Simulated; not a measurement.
# Two self-consistent states of NiPdO2, part 2 of 2

Aim: solve NiPdO2 (a borrowed structure type, volume estimated) from each of its saved states, at one geometry and mesh, and see which is lowest and how they differ.

DFT, PBE, with U_eff = 2.62 eV on Ni d, plane waves, PAW. Earlier steps stand in the parts before.

### Step 3. What state A looks like

States per cell by energy window, from dos.tsv and pdos.tsv (tetrahedra; eV from the Fermi level):

```
from    to  total     up   down   Ni d   O p  Pd d
-8.0  -7.0  10.42   5.20   5.20   3.14  5.92  0.99
-7.0  -6.0   8.36   4.17   4.17   2.02  4.83  1.15
-6.0  -5.0  11.95   5.99   5.99   2.15  5.94  3.45
-5.0  -4.0   9.88   4.95   4.95   2.84  2.03  4.71
-4.0  -3.0  20.98  10.49  10.49  11.02  3.23  6.32
-3.0  -2.0  18.25   9.12   9.12   4.50  3.39  9.70
-2.0  -1.0   8.73   4.37   4.37   0.93  1.38  6.12
-1.0   0.0   5.70   2.85   2.85   1.52  1.32  2.30
 0.0   1.0   7.66   3.83   3.83   2.06  2.96  2.06
 1.0   2.0   7.16   3.58   3.58   3.50  2.48  0.61
 2.0   3.0   1.25   0.62   0.62   0.61  0.54  0.07
 3.0   4.0   2.70   1.35   1.35   0.06  0.31  0.34
 4.0   5.0   3.94   1.97   1.97   0.12  0.48  0.42
```

By element, from the tables in the log (a charge is positive for electrons lost): Löwdin charges also hold the electrons that the projection spills.

```
element  atoms  Bader charge (e)  Bader volume (Å³)  Löwdin charge (e)  Bader moment, size (μB)
     Pd      4             +0.42               13.9              +0.93                     0.00
      O      8             -0.90                7.7              -0.79                     0.02
     Ni      4             +1.37                6.1              +1.13                     0.77
```

Löwdin charges rest on a small set of atomic orbitals that misses 1.0 % of the electrons, so they need not add up to the cell's charge and can differ from Bader's even in sign.

Eigenvalues of the corrected shells' occupation matrices:

```
atom  shell  spin               eigenvalues
Ni13      d    up  0.76 0.78 0.98 0.99 0.99
Ni13      d  down  0.40 0.41 0.99 0.99 0.99
Ni14      d    up  0.76 0.78 0.98 0.99 0.99
Ni14      d  down  0.40 0.41 0.99 0.99 0.99
Ni15      d    up  0.40 0.41 0.99 0.99 0.99
Ni15      d  down  0.76 0.78 0.98 0.99 0.99
Ni16      d    up  0.40 0.41 0.99 0.99 0.99
Ni16      d  down  0.76 0.78 0.98 0.99 0.99
```

The main site moments: Ni13 up, Ni14 up, Ni15 down, Ni16 down.

### Step 4. State B: the run

input.yaml reads:

```yaml
crystal:
  lattice:
    - [1.34419082, 2.32820825, 0.0]
    - [4.03257445, -2.32820825, 0.0]
    - [0.0, 0.0, 11.34300744]
  atoms:
    - { symbol: Pd, position: [0.0, 0.3333, 0.25], spin: 1.0 }
    - { symbol: Pd, position: [0.5, 0.8333, 0.25], spin: 1.0 }
    - { symbol: Pd, position: [0.49995, 0.16665, 0.75], spin: 1.0 }
    - { symbol: Pd, position: [0.99995, 0.66665, 0.75], spin: 1.0 }
    - { symbol: O, position: [0.0, 0.3333, 0.0781] }
    - { symbol: O, position: [0.5, 0.8333, 0.0781] }
    - { symbol: O, position: [0.49995, 0.16665, 0.5781] }
    - { symbol: O, position: [0.99995, 0.66665, 0.5781] }
    - { symbol: O, position: [0.0, 0.3333, 0.4219] }
    - { symbol: O, position: [0.5, 0.8333, 0.4219] }
    - { symbol: O, position: [5.0e-05, 0.66665, 0.9219] }
    - { symbol: O, position: [0.50005, 0.16665, 0.9219] }
    - { symbol: Ni, position: [0.0, 0.0, 0.0], spin: 2.0 }
    - { symbol: Ni, position: [0.5, 0.5, 0.0], spin: 2.0 }
    - { symbol: Ni, position: [0.0, 0.0, 0.5], spin: 2.0 }
    - { symbol: Ni, position: [0.5, 0.5, 0.5], spin: 2.0 }
kpoints:
  mp_grid: { grid: [7, 4, 2], shift: [0, 0, 0] }
magnetization:
  spin_polarized: true
scf:
  occupations: { method: gaussian, width: 0.0797 }
  lower_state_search: "off"
  max_iter: 200
hamiltonian:
  pseudopotentials: { kind: paw }
  xc: pbe
  hubbard:
    projectors: all-electron-ortho-atomic
    sites: [{ species: Ni, l: d, u_eff: 2.62 }]
basis:
  ecutwfc: 420
  fft_grid_basis: typed
output:
  forces: true
  stress: true
  eigenvalues: true
  bader: true
  populations: true
  elf: true
  write_potential: true
  volumetric_format: npy
  dos:
    e_range: [-12, 8]
    de: 0.05
    projected: { site_lists: { Ni: [Ni], O: [O], Pd: [Pd] } }
checkpoint:
  read: saved_state
```

The log of the run:

```text
Warning: checkpoint.read: basis.xc_grid differs: saved 1, current 2 (points along each axis for each point of the dense box; where the key is left out runs that use forces, runs that use the stress, dielectric runs by a finite field, finite-displacement phonons, runs of phonons.displacement_patterns under a GGA or a meta-GGA, phonons by method: dfpt, dielectric runs by the response, runs on support functions, runs on PAW files under a meta-GGA or a hybrid on one, runs at kind: all_electron or under a hybrid on a GGA, runs under a text's formulas of a gradient, and runs on PAW files that evaluate rPW86 or Becke's exchange or LYP's correlation can take a finer level, which can go by the root key accuracy; a number is taken as typed: the saved number, typed, holds this deck to the state's level, where the deck is accepted there); the SCF iterates at this deck's level from the saved density; a trajectory continued from that state goes on on another energy surface; basis.xc_grid: 1, typed and accepted, keeps it on the saved one
Warning: RAYON_NUM_THREADS=2 ignored (pool sized by the plan → 2); use --threads N
Pd: projections on atomic orbitals take those of the free atom [Ar 3d10] 4s2 4p6 4d10, of charge +0.00 (hamiltonian.pseudopotentials.projection_atoms); the dataset's partial waves leave at most 1.0e-5 of an orbital's norm unspanned inside its sphere
O: projections on atomic orbitals take those of the free atom [He] 2s2 2p4, of charge +0.00 (hamiltonian.pseudopotentials.projection_atoms); the dataset's partial waves leave at most 1.9e-8 of an orbital's norm unspanned inside its sphere
Ni: projections on atomic orbitals take those of the free atom [Ne] 3s2 3p6 3d8 4s2, of charge +0.00 (hamiltonian.pseudopotentials.projection_atoms); the dataset's partial waves leave at most 1.6e-6 of an orbital's norm unspanned inside its sphere
Engine: dft, x86_64-unknown-linux-gnu
Pseudopotentials: kind: paw
Pseudopotential: Pd, paw, valence charge 18, recommended cutoff 420 eV (normal), Pd.paw
Pseudopotential: O, paw, valence charge 6, recommended cutoff 420 eV (normal), O.paw
Pseudopotential: Ni, paw, valence charge 18, recommended cutoff 420 eV (normal), Ni.paw
Functional definition: PBE
  parameter kappa = 0.804
  parameter beta = 0.06672455060314922
  exchange = pbe_x(kappa = kappa, mu = beta*pi^2/3)
  correlation = pbe_c(beta = beta)
Crystal: 16 atoms, lattice volume = 141.994 Å³
Basis set: ecut = 420 eV, 2779 PW (Γ), exchange–correlation on 36×64×160 points (8 copies of the dense FFT grid, shifted against one another)
Bands: 123, of which v1, the nominal top of the filled ones, is band 96 counted from 1 (95 counted from 0)
Symmetry: 2 space group operations
Space group: P1 (ITA 1), of the structure as read, at distance tolerance 5.2e-5 Å
Magnetic group: BNS 1.1 (UNI 1), of the structure as read, at distance tolerance 5.2e-5 Å
k-points: 30 of 56 (time reversal used)
Non-local potential: Pd, projectors of the file, l = 0: 2, l = 1: 2, l = 2: 2, l = 3: 1
Non-local potential: O, projectors of the file, l = 0: 2, l = 1: 2, l = 2: 1
Non-local potential: Ni, projectors of the file, l = 0: 3, l = 1: 2, l = 2: 3, l = 3: 1
PAW form: soft (Blöchl's): semilocal exchange-correlation on the pseudo side does not see the compensation charge
PAW one-centre angular grid: Pd, 590 points (default); XC on 64 Gauss nodes
PAW one-centre angular grid: O, 110 points (default); XC on 64 Gauss nodes
PAW one-centre angular grid: Ni, 590 points (default); XC on 64 Gauss nodes
Initial density: read from a saved state, or passed on in memory by an earlier SCF of this step, an earlier step, the calling program or the single point that the run made first
Starting moments: Σ|m| = 12 μB on 8 of 16 sites; this step starts from the density that it was given
Initial wavefunctions: pseudopotential atomic-orbital guess
Functional: x = pbe(κ = 0.804, μ = 0.2195149727645171), c = pbe(β = 0.06672455060314922)
iter 1 solved again at ethr=1.05e-4 eV; its pass at ethr=3.10e-3 eV (dr2=2.02e-1 eV) is discarded
SCF iter   1: F=—  HF=-55767.185439 eV  |F-HF|=—  |Δ(HF+E_count)|=         —  Δρ=3.13e-2 (↑1.46e-2 ↓3.13e-2)  dr2=2.00e-1  dr2_m=1.70e-1  M=4.039 μB ∫|m|=4.239 μB  β_m=1.00  ethr=1.05e-4  ⟨swp⟩=2.1  Hψ=35911  notcnv=0
preconditioner: auto → Kerker (q_TF=auto, 2.869 Å⁻¹)  [metal: Δε(μ)=0.038 eV  Ē_g=14.610 eV  σ=0.080 eV  W_gap=0.26  n_scr=60 (ndim 8)  ℏωp=35.3 eV  f_vac=0.008  D(μ)=5.42/eV (n_scr^D=36)]
spin=Collinear: Kerker preconditioning applied to the charge; magnetization (m = ρ↑ − ρ↓) channel mixes plain (no charge-response kernel on spin).
SCF iter   2: F=—  HF=-55768.306423 eV  |F-HF|=—  |Δ(HF+E_count)|=    1.12e0  Δρ=1.56e-2 (↑1.56e-2 ↓1.50e-2)  dr2=8.66e-2  dr2_m=7.18e-4  M=3.989 μB ∫|m|=4.201 μB  β_m=0.30  ethr=1.04e-4  ⟨swp⟩=2.1  Hψ=12610  notcnv=0
SCF iter   3: F=—  HF=-55769.184917 eV  |F-HF|=—  |Δ(HF+E_count)|=   8.78e-1  Δρ=3.78e-3 (↑3.78e-3 ↓3.72e-3)  dr2=9.76e-3  dr2_m=5.38e-4  M=3.959 μB ∫|m|=4.179 μB  β_m=0.30  ethr=4.51e-5  ⟨swp⟩=2.0  Hψ=12683  notcnv=0
SCF iter   4: F=—  HF=-55769.239702 eV  |F-HF|=—  |Δ(HF+E_count)|=   5.48e-2  Δρ=1.41e-3 (↑1.41e-3 ↓1.03e-3)  dr2=1.92e-3  dr2_m=5.39e-4  M=3.936 μB ∫|m|=4.162 μB  β_m=0.30  ethr=5.08e-6  ⟨swp⟩=2.0  Hψ=12406  notcnv=0  defer=1
SCF iter   5: F=—  HF=-55769.242975 eV  |F-HF|=—  |Δ(HF+E_count)|=   3.27e-3  Δρ=5.43e-4 (↑5.43e-4 ↓4.56e-4)  dr2=6.11e-4  dr2_m=1.49e-4  M=3.947 μB ∫|m|=4.173 μB  β_m=1.00  ethr=1.00e-6  ⟨swp⟩=2.0  Hψ=9926  notcnv=0  defer=1
SCF iter   6: F=—  HF=-55769.243461 eV  |F-HF|=—  |Δ(HF+E_count)|=   4.86e-4  Δρ=2.40e-4 (↑2.40e-4 ↓2.02e-4)  dr2=1.32e-4  dr2_m=1.36e-5  M=3.938 μB ∫|m|=4.168 μB  β_m=0.30  ethr=3.18e-7  ⟨swp⟩=2.1  Hψ=10966  notcnv=0  defer=1
SCF iter   7: F=—  HF=-55769.243475 eV  |F-HF|=—  |Δ(HF+E_count)|=   1.41e-5  Δρ=1.27e-4 (↑1.27e-4 ↓1.13e-4)  dr2=3.93e-5  dr2_m=7.14e-6  M=3.938 μB ∫|m|=4.168 μB  β_m=0.30  ethr=6.88e-8  ⟨swp⟩=1.0  Hψ=7364  notcnv=0  defer=1
Mixer restart at iter 7: flushing history
spin-set hold released at iteration 7 (site moments contracting): the magnetisation degrees of freedom join the quasi-Newton model from the next iteration; the mixer history was flushed
SCF iter   8: F=—  HF=-55769.243499 eV  |F-HF|=—  |Δ(HF+E_count)|=   2.36e-5  Δρ=9.33e-5 (↑9.33e-5 ↓7.97e-5)  dr2=2.51e-5  dr2_m=3.88e-6  M=3.939 μB ∫|m|=4.169 μB  β_m=0.65  ethr=2.05e-8  ⟨swp⟩=1.0  Hψ=7381  notcnv=0  defer=1
SCF iter   9: F=—  HF=-55769.243528 eV  |F-HF|=—  |Δ(HF+E_count)|=   2.92e-5  Δρ=1.14e-4 (↑1.14e-4 ↓5.67e-5)  dr2=3.41e-5  dr2_m=3.43e-6  M=3.937 μB ∫|m|=4.167 μB  β_m=0.71  ethr=1.30e-8  ⟨swp⟩=2.0  Hψ=12723  notcnv=0  defer=1
SCF iter  10: F=—  HF=-55769.243532 eV  |F-HF|=—  |Δ(HF+E_count)|=   4.18e-6  Δρ=7.90e-5 (↑7.90e-5 ↓4.97e-5)  dr2=2.28e-5  dr2_m=1.07e-6  M=3.938 μB ∫|m|=4.169 μB  β_m=0.68  ethr=1.30e-8  ⟨swp⟩=2.0  Hψ=12690  notcnv=0  defer=1
SCF iter  11: F=—  HF=-55769.243531 eV  |F-HF|=—  |Δ(HF+E_count)|=   5.10e-7  Δρ=2.75e-5 (↑2.75e-5 ↓1.94e-5)  dr2=4.35e-6  dr2_m=1.54e-7  M=3.938 μB ∫|m|=4.168 μB  β_m=0.62  ethr=1.19e-8  ⟨swp⟩=1.2  Hψ=7480  notcnv=0  defer=1
SCF iter  12: F=—  HF=-55769.243531 eV  |F-HF|=—  |Δ(HF+E_count)|=   3.80e-8  Δρ=3.00e-5 (↑3.00e-5 ↓1.50e-5)  dr2=1.96e-6  dr2_m=1.33e-7  M=3.937 μB ∫|m|=4.167 μB  β_m=0.57  ethr=2.27e-9  ⟨swp⟩=2.0  Hψ=7965  notcnv=0  defer=1
SCF iter  13: F=—  HF=-55769.243531 eV  |F-HF|=—  |Δ(HF+E_count)|=   9.71e-8  Δρ=1.73e-5 (↑1.73e-5 ↓7.67e-6)  dr2=6.24e-7  dr2_m=8.96e-8  M=3.937 μB ∫|m|=4.167 μB  β_m=0.76  ethr=1.02e-9  ⟨swp⟩=1.2  Hψ=7399  notcnv=0  defer=1
SCF iter  14: F=—  HF=-55769.243531 eV  |F-HF|=—  |Δ(HF+E_count)|=   1.01e-8  Δρ=9.10e-6 (↑9.10e-6 ↓4.28e-6)  dr2=2.18e-7  dr2_m=2.08e-8  M=3.937 μB ∫|m|=4.167 μB  β_m=0.85  ethr=3.25e-10  ⟨swp⟩=1.0  Hψ=7361  notcnv=0  defer=1
SCF iter  15: F=-55769.243531 eV  HF=-55769.243531 eV  |F-HF|=1.29e-8  |Δ(HF+E_count)|=   1.11e-8  Δρ=1.95e-6 (↑1.19e-6 ↓1.95e-6)  dr2=1.42e-8  dr2_m=5.86e-10  M=3.937 μB ∫|m|=4.167 μB  ethr=5.21e-11  ⟨swp⟩=7.8  Hψ=38455  notcnv=0
SCF 1 converged in 15 iterations: F = -55769.243531 eV  dr2 = 1.42e-8
SCF converged after 15 iterations
Magnetization: 3.9372 μB (97.9686 up, 94.0314 down)
Absolute magnetization: 4.1897 μB (∫|ρ↑−ρ↓|, with the PAW one-centre terms)
Spin contamination: 0.2344 ħ² per cell (⟨S²⟩ above its minimum at these occupations)
Per-site moments (μB) at R_I (Å): [(0.05232661134327892, 0.8043184788111), (0.052326611343278887, 0.8043184788111), (0.05233581404579694, 0.8043184788111001), (0.05233581404579689, 0.8043184788111001), (0.03617350700481828, 0.7371470553192149), (0.0361735070048183, 0.737147055319215), (0.03617632863989266, 0.7371469524300006), (0.036176328639892584, 0.7371469524300007), (0.03617607728985307, 0.7371470553192149), (0.036176077289853066, 0.737147055319215), (0.03617376815575729, 0.7371471100832853), (0.03617376815575729, 0.7371471100832853), (0.8019667144060362, 0.7371470553192149), (0.8019667144060364, 0.737147055319215), (0.8019765297629163, 0.7371469524300006), (0.8019765297629168, 0.7371469524300007)]
Free energy (F): -55769.243531 eV
Harris-Foulkes:  -55769.243531 eV  (|F-HF|=1.29e-8)
Internal energy: -55769.224536 eV  (E = F + TS)
E sigma→0 (E₀):  -55769.234034 eV
Entropy (-TS):   -0.018996 eV (-1.187 meV/atom)
Fermi energy:    18.503395 eV
--- Per-component energies (eV) ---
  E_band       = -1637.197685
  E_kinetic    = 4629.243992
  E_local      = -25464.997408  (includes V_loc(G=0)·N_el)
  E_nonlocal   = 3798.324763
  E_hartree    = 10575.386955
  E_xc         = -1618.497211
  E_vxc        = -2057.745721  (∫ρ·V_xc dr)
  E_hubbard    = 4.706003  (on-site DFT+U / exact-exchange correction)
  E_vhub       = -33.880204  (the Hubbard potential's part of the band-sum identity)
  E_paw        = -22765.154186  (= ΣΔE_a)
  E_vpaw       = -3658.931616  (= ΣTr[D̂ρ^β])
  E_aug_tail   = 0.024036  (compensation charges beyond the density's cutoff)
  E_ewald      = -24928.261482
  E_smearing   = -0.018996  (= −TS)
  E_closure    = 0.000000  (closes the sum)
  Σ components = -55769.243531   (vs F -55769.243531, Δ=0.00e0)
--- Forces (eV/Å), atoms counted from 1 ---
  atom   1  Pd     0.01076315    -0.00620631     0.00006168
  atom   2  Pd     0.01076315    -0.00620631     0.00006168
  atom   3  Pd    -0.01066621     0.00696677    -0.00006166
  atom   4  Pd    -0.01066621     0.00696677    -0.00006166
  atom   5  O      0.02452091    -0.01494242     3.57182213
  atom   6  O      0.02452091    -0.01494242     3.57182213
  atom   7  O     -0.01924366     0.01338903     3.57189463
  atom   8  O     -0.01924366     0.01338903     3.57189463
  atom   9  O      0.02521528    -0.01373808    -3.57190583
  atom  10  O      0.02521528    -0.01373808    -3.57190583
  atom  11  O     -0.02167376     0.00918128    -3.57181099
  atom  12  O     -0.02167376     0.00918128    -3.57181099
  atom  13  Ni    -0.00297822     0.00523784    -0.00000181
  atom  14  Ni    -0.00297822     0.00523784    -0.00000181
  atom  15  Ni    -0.00593751     0.00011185     0.00000194
  atom  16  Ni    -0.00593751     0.00011185     0.00000194
  max |Σ_I F_I| component: 2.05e-7 eV/Å
--- Stress (GPa, compression-positive) ---
       72.726922      -0.908927       0.002413
       -0.908927      71.678983       0.004173
        0.002413       0.004174      63.277010
  P = ⅓ Tr σ = 69.2276 GPa (692.276 kbar)
--- Band table (eV; the first three rows and the last of 60) ---
  k-point 0 ↑: bands = ["-86.9482", "-86.9481", "-86.9392", "-86.9391", "-66.6530", "-66.6529", "-66.6040", "-66.6040", "-47.4686", "-47.4685", "-47.4014", "-47.4013", "-47.3800", "-47.3800", "-47.3784", "-47.3784", "-47.2248", "-47.2248", "-47.2110", "-47.2109", "-32.7748", "-32.7746", "-32.7226", "-32.7224", "-32.3717", "-32.3716", "-32.1140", "-32.1139", "-32.0164", "-32.0164", "-31.9728", "-31.9728", "-4.4882", "-4.3142", "-2.3439", "-2.2504", "-2.1223", "-2.0351", "-2.0256", "-1.6960", "7.9326", "8.1444", "8.1730", "9.0792", "9.7156", "9.8609", "9.8707", "9.9131", "9.9234", "10.0319", "10.3739", "10.5755", "10.6838", "11.1204", "11.7977", "12.0594", "12.0980", "12.1852", "12.7132", "12.7492", "12.7701", "12.8911", "13.1150", "13.7861", "13.7897", "13.7923", "13.7994", "13.8018", "13.9350", "13.9817", "14.3724", "14.3798", "14.4327", "14.4355", "14.6128", "14.9544", "15.0087", "15.0103", "15.1140", "15.1225", "15.1255", "15.1344", "15.1414", "15.6066", "15.6551", "15.8164", "15.8630", "16.2898", "16.3095", "16.6077", "17.1318", "17.3438", "17.3637", "18.0037", "18.0039", "18.4369", "18.8882", "19.1061", "19.1150", "19.1481", "19.4367", "19.5941", "19.5981", "20.1006", "21.5702", "21.6736", "21.7428", "22.6191", "23.9314", "24.8692", "27.5761", "28.0054", "28.3013", "28.4142", "28.9528", "29.2642", "30.5609", "31.8502", "32.1829", "32.4026", "32.6538", "32.8841", "34.6772"]
[... 3 lines left out ...]
Occupation matrices written to <dir>
--- Löwdin populations: 16 sites ---
  site symbol       q [e]    m [muB]
     0     Pd     17.0601     0.0482
     1     Pd     17.0601     0.0482
     2     Pd     17.0601     0.0482
     3     Pd     17.0601     0.0482
     4      O      6.8002     0.0822
     5      O      6.8002     0.0822
     6      O      6.8002     0.0822
     7      O      6.8002     0.0822
     8      O      6.8002     0.0822
     9      O      6.8002     0.0822
    10      O      6.8002     0.0822
    11      O      6.8002     0.0822
    12     Ni     16.8638     0.7614
    13     Ni     16.8638     0.7614
    14     Ni     16.8638     0.7614
    15     Ni     16.8638     0.7614
  spilling = 0.009911 (of n_electrons = 192.000000)
--- Bader charges: 16 sites ---
  site symbol  charge [e]  shift [e]    m [muB]
     0     Pd      0.4277     0.0033     0.0651
     1     Pd      0.4277     0.0033     0.0651
     2     Pd      0.4277     0.0033     0.0651
     3     Pd      0.4277     0.0033     0.0651
     4      O     -0.9027     0.0128     0.0450
     5      O     -0.9027     0.0128     0.0450
     6      O     -0.9027     0.0128     0.0450
     7      O     -0.9027     0.0128     0.0450
     8      O     -0.9027     0.0128     0.0450
     9      O     -0.9027     0.0128     0.0450
    10      O     -0.9027     0.0128     0.0450
    11      O     -0.9027     0.0128     0.0450
    12     Ni      1.3777     0.0223     0.8292
    13     Ni      1.3777     0.0223     0.8292
    14     Ni      1.3777     0.0223     0.8292
    15     Ni      1.3777     0.0223     0.8292
  estimated error of the sums over rays = 3.9e-4 e
```

Run time: 2.1 min. Hardware: 2 threads of an x86-64 CPU, shared host; peak memory 1.2 GiB.

### Step 5. What state B looks like

Counts of states in windows (eV from the Fermi level; tetrahedra), total and projected:

```
from    to  total    up   down   Ni d   O p  Pd d
-8.0  -7.0   9.13  4.22   4.91   2.69  5.25  0.88
-7.0  -6.0   8.99  4.11   4.88   2.14  5.13  1.34
-6.0  -5.0  11.74  5.36   6.39   2.13  5.56  3.63
-5.0  -4.0  10.31  6.50   3.81   3.14  2.05  4.82
-4.0  -3.0  20.90  9.98  10.93  10.77  3.33  6.39
-3.0  -2.0  18.33  8.56   9.78   4.39  3.41  9.85
-2.0  -1.0   8.27  3.92   4.36   0.92  1.33  5.70
-1.0   0.0   5.29  4.08   1.21   1.38  1.39  1.99
 0.0   1.0   7.34  5.36   1.97   2.00  2.81  1.96
 1.0   2.0   6.90  0.84   6.06   3.37  2.35  0.61
 2.0   3.0   1.77  0.00   1.77   0.84  0.75  0.13
 3.0   4.0   3.13  1.86   1.27   0.07  0.36  0.38
 4.0   5.0   3.60  1.53   2.07   0.11  0.43  0.37
```

By element, from the tables in the log (a charge is positive for electrons lost): Löwdin charges also hold the electrons that the projection spills.

```
element  atoms  Bader charge (e)  Bader volume (Å³)  Löwdin charge (e)  Bader moment, size (μB)
     Pd      4             +0.43               13.9              +0.94                     0.07
      O      8             -0.90                7.7              -0.80                     0.05
     Ni      4             +1.38                6.1              +1.14                     0.83
```

The Löwdin projection spills 1.0 % of the electrons and depends on the orbitals chosen; where it disagrees with Bader's partition, neither is an observable.

Occupation eigenvalues of the Hubbard shells:

```
atom  shell  spin               eigenvalues
Ni13      d    up  0.78 0.79 0.99 0.99 0.99
Ni13      d  down  0.39 0.39 0.98 0.98 0.99
Ni14      d    up  0.78 0.79 0.99 0.99 0.99
Ni14      d  down  0.39 0.39 0.98 0.98 0.99
Ni15      d    up  0.78 0.79 0.99 0.99 0.99
Ni15      d  down  0.39 0.39 0.98 0.98 0.99
Ni16      d    up  0.78 0.79 0.99 0.99 0.99
Ni16      d  down  0.39 0.39 0.98 0.98 0.99
```

The main site moments: Ni13 up, Ni14 up, Ni15 up, Ni16 up.

### Step 6. Results

What follows sums up all 2 parts.

```
state  free energy (meV/atom)  largest site moment (μB)  size of the net moment (μB/cell)  gap (eV)  pressure (GPa)  largest force (eV/Å)  SCF cycles
    A                     0.0                      0.74                              0.00     metal            69.3                  3.43          14
    B                     7.0                      0.80                              3.94     metal            69.2                  3.57          15
```

State A wins by 7.0 meV per atom over B. The atoms are far from rest (forces to 3.6 eV/Å), so order and character hold for this geometry alone. Every run converged, so convergence alone does not show that a state is the lowest.

Caveats: the k mesh is coarse for a cell without a gap; atoms or cell far from equilibrium.
